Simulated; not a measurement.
# FeP: one candidate structure, part 2 of 2

Aim: relax FeP from this start, AuCd (B19) type (Pmma, No. 51), and see where it ends.

DFT PBE, scalar-relativistic, plane waves, PAW. Earlier steps stand in the parts before.

## (4) The relaxation

The input, input.yaml:

```yaml
crystal:
  lattice:
    - [2.7780008398, 0.0, 0.0]
    - [0.0, 2.7780008398, 0.0]
    - [0.0, 0.0, 2.7780008398]
  atoms:
    - { symbol: Fe, position: [0.0, 0.0, 0.0], spin: 0.95 }
    - { symbol: P, position: [0.5, 0.5, 0.5] }
basis:
  ecutwfc: 420
kpoints:
  mp_grid: { grid: [20, 20, 20] }
hamiltonian:
  xc: pbe
scf:
  occupations: { method: gaussian, width: 0.1 }
output:
  forces: true
  stress: true
  eigenvalues: true
  populations: true
magnetization:
  spin_polarized: true
relax:
  adjacent_minimum: "off"
  f_tol: 0.01
  max_steps: 80
  cell: { stress_tol: 0.05 }
```

On the command line:

```console
$ dft run input.yaml --threads 1 --pin off --max-ram 2560MiB --backend cpu --events-out ev --progress --plain --runs-dir out
```

Standard output, shortened:

```text
Warning: RAYON_NUM_THREADS=1 ignored (pool sized by the plan → 1); use --threads N
[...]
Pseudopotentials: kind: paw
Pseudopotential: Fe, paw, valence charge 16, recommended cutoff 420 eV (normal), Fe.paw
Pseudopotential: P, paw, valence charge 5, recommended cutoff 420 eV (normal), P.paw
Functional definition: PBE
[...]
Crystal: 2 atoms, lattice volume = 21.439 Å³
Basis set: ecut = 420 eV, 437 PW (Γ), exchange–correlation on 40×40×40 points (8 copies of the dense FFT grid, shifted against one another)
Bands: 15, of which v1, the nominal top of the filled ones, is band 11 counted from 1 (10 counted from 0)
Symmetry: 48 space group operations
Space group: Pm-3m (ITA 221), of the structure as read, at distance tolerance 2.8e-5 Å
Magnetic group: BNS 221.92 (UNI 1594), of the structure as read, at distance tolerance 2.8e-5 Å
k-points: 286 of 8000
[...]
Starting moments: Σ|m| = 0.95 μB on 1 of 2 sites
[...]
  P = ⅓ Tr σ = 0.0073 GPa (0.073 kbar)
--- Band table (eV; the first three rows and the last of 572) ---
  k-point 0 ↑: bands = ["-69.1933", "-35.2509", "-35.2509", "-35.2509", "2.3050", "14.3007", "14.3007", "17.3066", "17.3066", "17.3066", "18.9600", "18.9600", "18.9600", "25.7255", "25.7255"]
[...]
--- Relaxed structure (3 steps of the walk, 3 accepted, 1 SCFs on fresh bases) ---
  F+E_penalty+E_count = -5236.55013672 eV   max|allowed force component| = 1.479e-31 eV/Å   (the final SCF, on the basis selected at the relaxed cell)
  cell:  # Å, volume = 21.5341 Å³
    - [2.782119806565624, 4.81482486096809e-35, 8.024708101613482e-35]
    - [6.419766481290786e-35, 2.782119806565624, 8.024708101613482e-36]
    - [5.617295671129437e-35, 8.024708101613482e-36, 2.782119806565624]
  atoms:
    - { symbol: Fe, position: [3.249745819009953e-36, -4.964889445731999e-37, -9.027071719473914e-38] }
    - { symbol: P, position: [0.5, 0.5, 0.5] }
--- Löwdin populations: 2 sites ---
  site symbol       q [e]    m [muB]
     0     Fe     15.7662     0.7914
     1      P      4.9215     0.0060
  spilling = 0.014872 (of n_electrons = 21.000000)
```

It took 53 s on 1 thread of Arm Neoverse V2, shared host; peak memory 0.45 GiB.

Relaxation path:

| step | E - E(step 1) (eV/cell) | largest force component (eV/Å) | pressure (GPa) | volume (Å³) |
| --- | --- | --- | --- | --- |
| 1 | 0.0000 | 0.0000 | 0.96 | 21.44 |
| 2 | -0.0002 | 0.0000 | 0.46 | 21.49 |
| 3 | -0.0002 | 0.0000 | 0.00 | 21.53 |
| 4 | -0.0003 | 0.0000 | 0.01 | 21.53 |

Step 1 is the start. Step 4 repeats the geometry before it on a plane-wave basis chosen anew for that cell, so its energy need not be comparable with the rows above.

|  | before | after | change |
| --- | --- | --- | --- |
| a (Å) | 2.778 | 2.782 | +0.1 % |
| b (Å) | 2.778 | 2.782 | +0.1 % |
| c (Å) | 2.778 | 2.782 | +0.1 % |
| volume (Å³/atom) | 10.72 | 10.77 | +0.4 % |
| shortest distance (Å) | 2.406 | 2.409 | +0.1 % |
| space group (0.01 Å) | Pm-3m | Pm-3m | same |

Forces and stress were held to the start's 48 operations: a distortion of lower symmetry was not tested.

Per atom:

| atom | moment in the atom's sphere (μB) | Löwdin electrons |
| --- | --- | --- |
| Fe1 | 0.81 | 15.77 |
| P2 | -0.01 | 4.92 |

The Löwdin counts miss 0.31 of the 21 electrons, which the atomic orbitals do not span, so they are no charges.

## (5) Changed: eigensolver.kind davidson, f_tol 0.05, max_displacement 0.5

Changes to input.yaml since step 4:

```diff
@@ -16,7 +16,7 @@
   occupations: { method: gaussian, width: 0.1 }
+  eigensolver: { kind: davidson }
 output:
   forces: true
+  eigenvalues: true
   stress: true
-  eigenvalues: true
-  populations: true
 magnetization:
@@ -25,4 +25,5 @@
   adjacent_minimum: "off"
-  f_tol: 0.01
+  f_tol: 0.05
   max_steps: 80
   cell: { stress_tol: 0.05 }
+  max_displacement: 0.5
```

On the command line:

```console
$ dft run input.yaml --threads 1 --pin off --max-ram 2560MiB --backend cpu --events-out ev --progress --plain --runs-dir out
```

Standard output, shortened:

```text
Warning: RAYON_NUM_THREADS=1 ignored (pool sized by the plan → 1); use --threads N
[...]
Pseudopotentials: kind: paw
Pseudopotential: Fe, paw, valence charge 16, recommended cutoff 420 eV (normal), Fe.paw
Pseudopotential: P, paw, valence charge 5, recommended cutoff 420 eV (normal), P.paw
Functional definition: PBE
[...]
Crystal: 2 atoms, lattice volume = 21.439 Å³
Basis set: ecut = 420 eV, 437 PW (Γ), exchange–correlation on 40×40×40 points (8 copies of the dense FFT grid, shifted against one another)
Bands: 15, of which v1, the nominal top of the filled ones, is band 11 counted from 1 (10 counted from 0)
Symmetry: 48 space group operations
Space group: Pm-3m (ITA 221), of the structure as read, at distance tolerance 2.8e-5 Å
Magnetic group: BNS 221.92 (UNI 1594), of the structure as read, at distance tolerance 2.8e-5 Å
k-points: 286 of 8000
[...]
Starting moments: Σ|m| = 0.95 μB on 1 of 2 sites
[...]
--- Stress (GPa, compression-positive) ---
        0.006902       0.000000       0.000000
        0.000000       0.006902       0.000000
        0.000000      -0.000000       0.006902
  P = ⅓ Tr σ = 0.0069 GPa (0.069 kbar)
--- Band table (eV; the first three rows and the last of 572) ---
  k-point 0 ↑: bands = ["-69.1934", "-35.2509", "-35.2509", "-35.2509", "2.3050", "14.3006", "14.3006", "17.3066", "17.3066", "17.3066", "18.9599", "18.9599", "18.9599", "25.7254", "25.7254"]
[...]
--- Relaxed structure (3 steps of the walk, 3 accepted, 1 SCFs on fresh bases) ---
  F+E_penalty+E_count = -5236.55013670 eV   max|allowed force component| = 3.451e-31 eV/Å   (the final SCF, on the basis selected at the relaxed cell)
  cell:  # Å, volume = 21.5342 Å³
    - [2.782121527533764, 2.164163466153886e-34, 2.407412430484045e-35]
    - [2.164163466153886e-34, 2.782121527533764, 0.0]
    - [2.407412430484045e-35, 0.0, 2.782121527533764]
  atoms:
    - { symbol: Fe, position: [3.6108286877877186e-37, -4.964889445701211e-37, -9.02707171944518e-38] }
    - { symbol: P, position: [0.5, 0.5, 0.5] }
```

Run time: 64 s. Hardware: 1 thread of Arm Neoverse V2, shared host; peak memory 0.39 GiB.

| run | ending | energy change | pressure (GPa) | gap (eV) | abs. moment (μB) | force (eV/Å) | cycles | time |
| --- | --- | --- | --- | --- | --- | --- | --- | --- |
| step 4 | converged | 0 | 0.0 | 0.00 | 0.87 | 0.00 | - | 53 s |
| variant | converged | 0.0 meV/atom | 0.0 | 0.00 | 0.87 | 0.00 | - | 64 s |

Same state: the changed solver, convergence setting and walk settings leaves the energy within 0.5 meV/atom.

## (6) Results

What follows sums up all 2 parts. Changes of volume or cell count from the first structure of part 1.

Formation energies count from the elements, computed with the same settings in runs not shown here.

| quantity | value |
| --- | --- |
| cell | a = 2.782 Å, b = 2.782 Å, c = 2.782 Å, α = 90.00°, β = 90.00°, γ = 90.00° |
| space group | Pm-3m (No. 221) |
| volume | 10.77 Å³/atom |
| gap on the mesh | none (metal) |
| formation energy from the elements | -0.194 eV/atom |
| largest moment | 0.81 μB |

The structure ended in another space group than at the start: Pmma to Pm-3m. With -0.19 eV/atom it lies under the elements, which doesn't yet make it stable against other compounds of them.
